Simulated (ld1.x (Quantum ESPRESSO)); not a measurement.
# Pseudopotential generation for Be: TM, PBEsol

Aim: build the potential from the settings below, then test how well it stands in for the atom: other configurations, scattering, ghost states and the plane-wave cutoff that it needs.

Program: ld1.x (Quantum ESPRESSO) 7.5. Reference atom: PBEsol, scalar-relativistic, spherical and spin-unpolarised. All values are calculated.

## Step 1: The design

Typed settings, in words:

```
element                        : beryllium (Be, Z = 4)
type                           : norm-conserving Troullier–Martins (Kleinman–Bylander form)
frozen core                    : none
valence charge                 : 4
reference configuration        : 1s2 2s2 2p0
partial waves                  : 1s (bound): rc 0.30 bohr; 2p (bound, empty): rc 4.20 bohr; 3d channel at 0.2 Ry: rc 4.60 bohr
occupied shells without a wave : 2s
local potential                : the d channel
core correction                : not asked for
```

## Step 2: The generation run

Contents of Be.in:

```
 &input
   title='Be', zed=4., rel=1, dft='PBESOL', iswitch=3,
   config='[He] 2s2 2p0 3d-2',
   nld=3, rlderiv=5.00, eminld=-10.0, emaxld=5.0, deld=0.04
 /
 &inputp
   pseudotype=2, tm=.true., lloc=2,
   nlcc=.false.,
   file_pseudopw='Be.UPF', file_wfcaegen='ae.wfc', file_wfcncgen='nc.wfc', file_beta='beta', file_chi='chi'
 /
3
1S  1  0   2.00   0.00  0.30  0.30  0.0
2P  2  1   0.00   0.00  4.20  4.20  0.0
3D  3  2  -2.00   0.20  4.60  4.60  0.0
 &test
   configts(1)='1s2 2s2 2p0'
 /
```

The run is started by

```console
$ ld1.x < Be.in > Be.out
```

What the program wrote to Be.out (without the banner and most projector matrices):

```text
     Program LD1 v.7.5
     --------------------------- All-electron run ----------------------------

     Be
     scalar relativistic calculation

     atomic number is  4.00
     dft =PBESOL   lsd =0 sic =0 latt =0  beta=0.20 tr2=1.0E-14
     Exchange-correlation= PBESOL
                           (   1   4  10   8   0   0   0)
     mesh =1041 r(mesh) = 100.85720 a.u. xmin = -7.00 dx = 0.01250
     1 Ry =  13.60569312 eV, c = 137.03599908

     n l     nl                  e(Ry)          e(Ha)          e(eV)
     1 0     1S 1( 2.00)        -7.7507        -3.8754      -105.4541
     2 0     2S 1( 2.00)        -0.4074        -0.2037        -5.5432
     2 1     2P 1( 0.00)        -0.1447        -0.0723        -1.9683

     final scf error:  1.3E-15 reached in  21 iterations

     Etot =     -29.070470 Ry,     -14.535235 Ha,    -395.523897 eV

     Ekin =      28.910303 Ry,      14.455152 Ha,     393.344715 eV
     Encl =     -67.039560 Ry,     -33.519780 Ha,    -912.119683 eV
     Eh   =      14.283620 Ry,       7.141810 Ha,     194.338551 eV
     Exc  =      -5.224833 Ry,      -2.612417 Ha,     -71.087479 eV

     normalization and overlap integrals

     s(1S/1S) =  1.000000  <r> =   0.4221  <r2> =    0.2430  r(max) =   0.2661
     s(2S/2S) =  1.000000  <r> =   2.6150  <r2> =    8.2082  r(max) =   2.0415
     s(2P/2P) =  1.000000  <r> =   3.2244  <r2> =   13.2688  r(max) =   2.3134

     ------------------------ End of All-electron run ------------------------

     --------------------- Generating NC pseudopotential ---------------------

      Generating local pot.: lloc=2, matching radius rcloc =   4.6000

      Wfc   1S  rcut= 0.298  Using Troullier-Martins method

      Wfc   2P  rcut= 4.215  Using Troullier-Martins method

       Warning: n=1, l=0 expected 0 nodes, found 1
       Setting wfc to zero for this iteration
       (This warning will only be printed once per wavefunction)

     ------------------- End of pseudopotential generation -------------------

     [... the all-electron block is printed once more ...]


     Computing logarithmic derivative in   4.99020
     Computing logarithmic derivative in   4.99020
     Computing the partial wave expansion
     R is outside the sphere for l=    0 j= 0.00
     R is outside the sphere for l=    1 j= 0.00
       no projector for channel:   2

     ---------------------- Testing the pseudopotential ----------------------

     Be
     scalar relativistic calculation

     atomic number is  4.00   valence charge is  4.00
     dft =PBESOL   lsd =0 sic =0 latt =0  beta=0.20 tr2=1.0E-14
     mesh =1041 r(mesh) = 100.85720 xmin = -7.00 dx = 0.01250

     n l     nl             e AE (Ry)        e PS (Ry)    De AE-PS (Ry)
     1 0     1S   1( 2.00)       -7.75073       -7.75150        0.00077
     2 0     2S   1( 2.00)       -0.40742       -0.28732       -0.12010  !
     2 1     2P   1( 0.00)       -0.14467       -0.14467       -0.00000

     eps = 6.3E-15  iter = 15

     Etot =     -29.070470 Ry,     -14.535235 Ha,    -395.523897 eV
     Etotps =   -27.772631 Ry,     -13.886315 Ha,    -377.865890 eV

     Ekin =      26.908531 Ry,      13.454265 Ha,     366.109213 eV
     Encl =     -23.655897 Ry,     -11.827949 Ha,    -321.854880 eV
     Ehrt =      13.157942 Ry,       6.578971 Ha,     179.022921 eV
     Ecxc =      -5.001476 Ry,      -2.500738 Ha,     -68.048549 eV
     Epseu=     -39.181730 Ry,     -19.590865 Ha,    -533.094595 eV

     ---------------------- End of pseudopotential test ----------------------
```

It took 1 s on 1 thread, shared host. (Generation and the later configuration tests together.)

Partial waves on a coarse radial grid (AE all-electron, PS pseudo):

```csv
r (bohr),2p AE,2p PS
0.230,0.0520,0.0175
0.460,0.1455,0.0677
0.690,0.2392,0.1437
0.920,0.3209,0.2352
1.150,0.3889,0.3302
1.380,0.4438,0.4171
1.610,0.4843,0.4869
1.840,0.5113,0.5346
2.070,0.5266,0.5597
2.300,0.5318,0.5653
2.530,0.5288,0.5565
2.760,0.5192,0.5384
2.990,0.5044,0.5156
3.220,0.4858,0.4910
3.450,0.4644,0.4662
3.680,0.4412,0.4416
3.910,0.4171,0.4171
4.140,0.3926,0.3926
4.370,0.3684,0.3684
4.600,0.3447,0.3447
4.830,0.3219,0.3219
5.060,0.3001,0.3001
5.290,0.2792,0.2792
5.520,0.2595,0.2595
5.750,0.2408,0.2408
5.980,0.2232,0.2232
```

## Step 3: Configuration tests

Contents of Be.test.in:

```
 &input
   title='Be', zed=4., rel=1, dft='PBESOL', iswitch=2,
   config='[He] 2s2 2p0 3d-2'
 /
 &test
   file_pseudo='Be.UPF', nconf=8,
   configts(1)='1s2 2s2 2p0',
   configts(2)='1s2 2s1 2p0',
   configts(3)='1s2 2s0 2p0',
   configts(4)='1s2 2s1.5 2p0',
   configts(5)='1s2 2s0 2p2',
   configts(6)='1s2 2s1 2p1',
   configts(7)='1s2 2s0 2p1',
   configts(8)='1s1 2s2 2p0'
 /
```

The run is started by

```console
$ ld1.x < Be.test.in > Be.test.out
```

Be.test.out, the pseudopotential blocks, each with the warnings that came before it:

```text
     Warning: n=1, l=0 expected 0 nodes, found 1
     ---------------------- Testing the pseudopotential ----------------------

     Be
     scalar relativistic calculation

     atomic number is  4.00   valence charge is  4.00
     dft =PBESOL   lsd =0 sic =0 latt =0  beta=0.20 tr2=1.0E-14
     mesh =1041 r(mesh) = 100.85720 xmin = -7.00 dx = 0.01250

     n l     nl             e AE (Ry)        e PS (Ry)    De AE-PS (Ry)
     1 0     1S   1( 2.00)       -7.75073       -7.75150        0.00077
     2 0     2S   1( 2.00)       -0.40742       -0.28732       -0.12010  !
     2 1     2P   1( 0.00)       -0.14467       -0.14467       -0.00000

     eps = 8.5E-15  iter = 15

     Etot =     -29.070470 Ry,     -14.535235 Ha,    -395.523897 eV
     Etotps =   -27.772631 Ry,     -13.886315 Ha,    -377.865892 eV

     Ekin =      26.908531 Ry,      13.454265 Ha,     366.109212 eV
     Encl =     -23.655897 Ry,     -11.827949 Ha,    -321.854881 eV
     Ehrt =      13.157942 Ry,       6.578971 Ha,     179.022921 eV
     Ecxc =      -5.001476 Ry,      -2.500738 Ha,     -68.048549 eV
     Epseu=     -39.181730 Ry,     -19.590865 Ha,    -533.094595 eV

     ---------------------- End of pseudopotential test ----------------------

     Warning: n=2, l=1 expected 0 nodes, found 1
     ---------------------- Testing the pseudopotential ----------------------

     Be
     [...]
     n l     nl             e AE (Ry)        e PS (Ry)    De AE-PS (Ry)
     1 0     1S   1( 2.00)       -8.59722       -8.42735       -0.16987  !
     2 0     2S   1( 1.00)       -0.99787       -0.77214       -0.22573  !
     2 1     2P   1( 0.00)       -0.70944       -0.63812       -0.07133  !

     eps = 8.5E-15  iter = 13

     Etot =     -28.375343 Ry,     -14.187671 Ha,    -386.066204 eV
     Etotps =   -27.249090 Ry,     -13.624545 Ha,    -370.742763 eV
     dEtot_ae =       0.695128 Ry
     dEtot_ps =       0.523540 Ry,   Delta E=       0.171587 Ry

     [...]
     ---------------------- End of pseudopotential test ----------------------

     ---------------------- Testing the pseudopotential ----------------------

     Be
     [...]
     n l     nl             e AE (Ry)        e PS (Ry)    De AE-PS (Ry)
     1 0     1S   1( 2.00)       -9.65710       -9.26264       -0.39446  !
     2 0     2S   1( 0.00)       -1.52086       -1.13979       -0.38107  !
     2 1     2P   1( 0.00)       -1.25823       -1.05263       -0.20560  !

     eps = 8.4E-15  iter =  7

     Etot =     -27.072517 Ry,     -13.536259 Ha,    -368.340363 eV
     Etotps =   -26.233569 Ry,     -13.116784 Ha,    -356.925884 eV
     dEtot_ae =       1.997953 Ry
     dEtot_ps =       1.539062 Ry,   Delta E=       0.458891 Ry

     [...]
     ---------------------- End of pseudopotential test ----------------------

     ---------------------- Testing the pseudopotential ----------------------

     Be
     [...]
     n l     nl             e AE (Ry)        e PS (Ry)    De AE-PS (Ry)
     1 0     1S   1( 2.00)       -8.14391       -8.06550       -0.07841  !
     2 0     2S   1( 1.50)       -0.69132       -0.52041       -0.17092  !
     2 1     2P   1( 0.00)       -0.41076       -0.37911       -0.03165  !

     eps = 1.6E-15  iter = 12

     Etot =     -28.796960 Ry,     -14.398480 Ha,    -391.802605 eV
     Etotps =   -27.571716 Ry,     -13.785858 Ha,    -375.132312 eV
     dEtot_ae =       0.273510 Ry
     dEtot_ps =       0.200914 Ry,   Delta E=       0.072595 Ry

     [...]
     ---------------------- End of pseudopotential test ----------------------

     ---------------------- Testing the pseudopotential ----------------------

     Be
     [...]
     n l     nl             e AE (Ry)        e PS (Ry)    De AE-PS (Ry)
     1 0     1S   1( 2.00)       -7.94643       -7.74205       -0.20437  !
     2 0     2S   1( 0.00)       -0.48015       -0.29751       -0.18264  !
     2 1     2P   1( 2.00)       -0.21388       -0.15616       -0.05772  !

     eps = 4.1E-15  iter = 11

     Etot =     -28.540426 Ry,     -14.270213 Ha,    -388.312281 eV
     Etotps =   -27.488432 Ry,     -13.744216 Ha,    -373.999166 eV
     dEtot_ae =       0.530044 Ry
     dEtot_ps =       0.284199 Ry,   Delta E=       0.245845 Ry

     [...]
     ---------------------- End of pseudopotential test ----------------------

     ---------------------- Testing the pseudopotential ----------------------

     Be
     [...]
     n l     nl             e AE (Ry)        e PS (Ry)    De AE-PS (Ry)
     1 0     1S   1( 2.00)       -7.85583       -7.74590       -0.10993  !
     2 0     2S   1( 1.00)       -0.44872       -0.29236       -0.15636  !
     2 1     2P   1( 1.00)       -0.18343       -0.15021       -0.03322  !

     eps = 5.0E-15  iter = 15

     Etot =     -28.806316 Ry,     -14.403158 Ha,    -391.929901 eV
     Etotps =   -27.630209 Ry,     -13.815105 Ha,    -375.928148 eV
     dEtot_ae =       0.264154 Ry
     dEtot_ps =       0.142422 Ry,   Delta E=       0.121732 Ry

     [...]
     ---------------------- End of pseudopotential test ----------------------

     ---------------------- Testing the pseudopotential ----------------------

     Be
     [...]
     n l     nl             e AE (Ry)        e PS (Ry)    De AE-PS (Ry)
     1 0     1S   1( 2.00)       -8.63860       -8.36787       -0.27073  !
     2 0     2S   1( 0.00)       -1.00310       -0.75107       -0.25202  !
     2 1     2P   1( 1.00)       -0.71740       -0.61768       -0.09972  !

     eps = 2.3E-15  iter = 12

     Etot =     -28.088202 Ry,     -14.044101 Ha,    -382.159458 eV
     Etotps =   -27.115273 Ry,     -13.557637 Ha,    -368.922088 eV
     dEtot_ae =       0.982268 Ry
     dEtot_ps =       0.657357 Ry,   Delta E=       0.324911 Ry

     [...]
     ---------------------- End of pseudopotential test ----------------------

     Warning: n=2, l=0 expected 1 nodes, found 2
     ---------------------- Testing the pseudopotential ----------------------

     Be
     [...]
     n l     nl             e AE (Ry)        e PS (Ry)    De AE-PS (Ry)
     1 0     1S   1( 1.00)      -11.04260      -11.23087        0.18826  !
     2 0     2S   1( 2.00)       -1.31584       -1.00474       -0.31110  !
     2 1     2P   1( 0.00)       -1.02508       -0.92601       -0.09907  !

     eps = 5.4E-15  iter = 16

     Etot =     -19.709055 Ry,      -9.854528 Ha,    -268.155354 eV
     Etotps =   -18.305776 Ry,      -9.152888 Ha,    -249.062776 eV
     dEtot_ae =       9.361415 Ry
     dEtot_ps =       9.466854 Ry,   Delta E=      -0.105439 Ry

     [...]
     ---------------------- End of pseudopotential test ----------------------
```

The tests as a table, with energies relative to 1s2 2s2 2p0. A star marks tests that logged a warning.

| valence configuration | charge | ΔE all-electron (eV) | error AE − PS (meV) |
| --- | --- | --- | --- |
| 1s2 2s1 2p0 * | +1 | 9.458 | +2335 |
| 1s2 2s0 2p0 | +2 | 27.184 | +6244 |
| 1s2 2s1.5 2p0 | +0.5 | 3.721 | +988 |
| 1s2 2s0 2p2 | 0 | 7.212 | +3345 |
| 1s2 2s1 2p1 | 0 | 3.594 | +1656 |
| 1s2 2s0 2p1 | +1 | 13.364 | +4421 |
| 1s1 2s2 2p0 * | +1 | 127.369 | -1435 |

## Step 4: Logarithmic derivatives

Taken from the files of the generation run. The phase is arctan(r·u′/u) with u = r·R, unwrapped, with energies in Ry. A pole is an energy at which the radial function vanishes at the test radius. The pseudo phase is shifted by a multiple of π to meet the all-electron one at the reference energy. Levels narrower than the energy grid can be missing from the poles. The last column is the largest difference on the grid between −1 and +1 Ry.

| channel | radius (bohr) | reference (Ry) | poles AE | poles PS | window around the reference with phases within 0.05 rad (Ry) | largest difference near zero (rad) |
| --- | --- | --- | --- | --- | --- | --- |
| s | 4.99 | -7.75 | -0.35, 1.13, 3.50 | -0.17, 1.45, 4.00 | below -0.6 | 2.032 |
| p | 4.99 | -0.14 | -0.04, 1.23, 3.33 | -0.04, 1.33, 3.90 | below 0.4 | 0.223 |
| d | 4.99 | 0.20 | 0.80, 2.54 | 0.81, 2.68 | below 1.3 | 0.004 |

Phases (rad) along the scan:

```csv
E (Ry),s AE,s PS,p AE,p PS
-10.00,1.507,1.507,1.507,1.507
-9.52,1.505,1.505,1.506,1.506
-9.04,1.504,1.504,1.504,1.504
-8.56,1.502,1.502,1.502,1.502
-8.08,1.500,1.500,1.500,1.500
-7.60,1.497,1.497,1.498,1.498
-7.12,1.495,1.495,1.495,1.495
-6.64,1.492,1.492,1.493,1.493
-6.16,1.489,1.489,1.490,1.490
-5.68,1.486,1.486,1.486,1.486
-5.20,1.482,1.482,1.482,1.482
-4.72,1.477,1.477,1.478,1.478
-4.24,1.472,1.472,1.473,1.473
-3.76,1.465,1.465,1.466,1.466
-3.28,1.457,1.457,1.459,1.459
-2.80,1.447,1.447,1.450,1.450
-2.32,1.434,1.434,1.437,1.437
-1.84,1.415,1.415,1.420,1.420
-1.36,1.385,1.385,1.393,1.393
-0.88,1.320,1.322,1.344,1.344
-0.40,-1.296,0.737,1.166,1.167
0.08,-2.045,-1.816,-1.755,-1.751
0.56,-4.303,-3.248,-3.622,-3.399
1.04,-4.684,-4.572,-4.641,-4.607
1.52,-4.821,-4.729,-4.805,-4.760
2.00,-5.172,-4.848,-5.194,-4.914
2.48,-7.540,-5.366,-7.599,-6.367
2.96,-7.774,-7.607,-7.796,-7.676
3.44,-7.847,-7.782,-7.869,-7.798
3.92,-7.903,-7.846,-7.940,-7.856
4.40,-7.986,-7.894,-8.134,-7.905
4.88,-8.414,-7.960,-10.571,-7.981
```

## Step 5: Plane-wave convergence, by spherical Bessel functions

This step uses the generator's waves and projectors in a separate script. Basis: spherical Bessel functions vanishing at 20 bohr, q² up to the cutoff; potential fixed at the reference.

Even at 400 Ry an occupied level stays 73 mRy from its reference, so no cutoffs are read. The ghost test is not conclusive.

## Step 6: Summary of results

```
                                                quantity                       value
                                                 cutoffs              not determined
                                            bound ghosts              not determined
                       largest miss of a reference level               1634 meV (2s)
                            largest test error (AE − PS)  +6244 meV, for 1s2 2s0 2p0
largest phase difference near zero energy, channels read                   2.032 rad
```

**Reading.** Already in the reference configuration the 2s level is off by 1634 meV; it has no partial wave or projector of its own. The worst unpolarised test, 1s2 2s0 2p0, is off by 6244 meV on 27.2 eV; by total energies transferability rates as poor. Even at 400 Ry an occupied level stays 73 mRy from its reference, so no cutoffs are read. Ghosts could not be judged. Of the channels read, s scatters worst near zero energy, by up to 2.03 rad. All of this concerns the isolated atom, not yet a solid.
